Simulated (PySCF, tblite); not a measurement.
**C4H10BOP: geometry, infrared bands and NMR shifts**

What infrared bands and NMR shifts should C4H10BOP (`OB(P)C1CCC1`) show?

Computed with tblite 0.8.0 and PySCF 2.14.0, with density-fitted response routines of our own, on a single molecule in the gas phase. Atoms are numbered from 0 throughout.

**1. The molecule as given**

17 atoms, charge 0, multiplicity 1; geometry from: force field or distance geometry start.

Bonds of the start (Å): O0–B1 1.47, B1–P2 1.96, B1–C3 1.59, C3–C4 1.53, C4–C5 1.51, C5–C6 1.52, C6–C3 1.51, O0–H7 0.97, P2–H8 1.44, P2–H9 1.43, C3–H10 1.09, C4–H11 1.09, C4–H12 1.12, C5–H13 1.11, C5–H14 1.10, C6–H15 1.11, C6–H16 1.10.

**2. Geometry optimisation with GFN2-xTB**

What the job is given:

```
{"job": {"kind": "relax", "xc": "GFN2-xTB", "basis": "xTB"}, "charge": 0, "multiplicity": 1}
O      1.880100    -0.811700    -1.737300
B      1.087300    -0.471300    -0.544200
P      2.036100     0.651500     0.750300
C     -0.437000    -0.102100    -0.789100
C     -0.870700     1.075700     0.085000
C     -1.185800     0.058200     1.156800
C     -1.426900    -0.917800     0.012600
H      1.720300    -1.718700    -2.045400
H      2.684000     1.742100     0.073100
H      2.905600    -0.167100     1.540300
H     -0.694000     0.036800    -1.840600
H     -1.719700     1.605200    -0.351300
H      0.046400     1.690800     0.288800
H     -0.315600    -0.265700     1.773000
H     -2.089700     0.313700     1.731800
H     -2.468800    -0.746000    -0.340500
H     -1.158700    -1.961300     0.226700
```

The run is started by

```console
OMP_NUM_THREADS=1 python probes_run.py task.json out
```

The driver reads the jobs from task.json and runs them one after another.

**Question.** This job is followed by: GFN2-xTB harmonic vibrations, gas phase; GIAO PBE0/pcSseg-1 NMR shielding, non-relativistic, gas phase. Predict these results of the whole session: strongest single infrared mode (GFN2-xTB); zero-point energy (GFN2-xTB); 13C shifts against TMS (PBE0/pcSseg-1, means over atoms taken as alike); 1H shifts against TMS (PBE0/pcSseg-1, means over atoms taken as alike); 17O shifts against H2O (PBE0/pcSseg-1); 11B shifts against BF3·OEt2 (PBE0/pcSseg-1); 31P shifts against H3PO4 (PBE0/pcSseg-1).

The runs gave:

| quantity | value |
| --- | --- |
| strongest single infrared mode (GFN2-xTB) | 650 cm⁻¹, 155 km/mol |
| zero-point energy (GFN2-xTB) | 85.0 kcal/mol |
| 13C shifts against TMS (PBE0/pcSseg-1, means over atoms taken as alike) | 28.3, 23.5, 20.6 ppm |
| 1H shifts against TMS (PBE0/pcSseg-1, means over atoms taken as alike) | 5.46, 2.37, 2.36, 1.98, 1.82, 1.77, 1.60 ppm |
| 17O shifts against H2O (PBE0/pcSseg-1) | 188.5 ppm |
| 11B shifts against BF3·OEt2 (PBE0/pcSseg-1) | 59.8 ppm |
| 31P shifts against H3PO4 (PBE0/pcSseg-1) | -253.6 ppm |

**Reading.** Over 81 steps the energy fell by 2.257 eV; of the close pairs, O0–B1 changed most, 1.472 to 1.337 Å. The lowest mode is imaginary (32i cm⁻¹), so the xTB geometry is not a minimum. The strongest single mode, at 650 cm⁻¹, moves mainly H7. Unscaled tight-binding wavenumbers are off by several per cent, some by more. Its intensities can rank the bands wrongly. At PBE0/pcSseg-1: The largest span, 242 ppm, is at O0, where the paramagnetic term is -235 ppm.

Wall times with 17 atoms in the input: PBE0/pcSseg-1 NMR shielding in PySCF, 31 s, on one thread of Intel Xeon Platinum 8488C. The hosts were shared with other jobs.
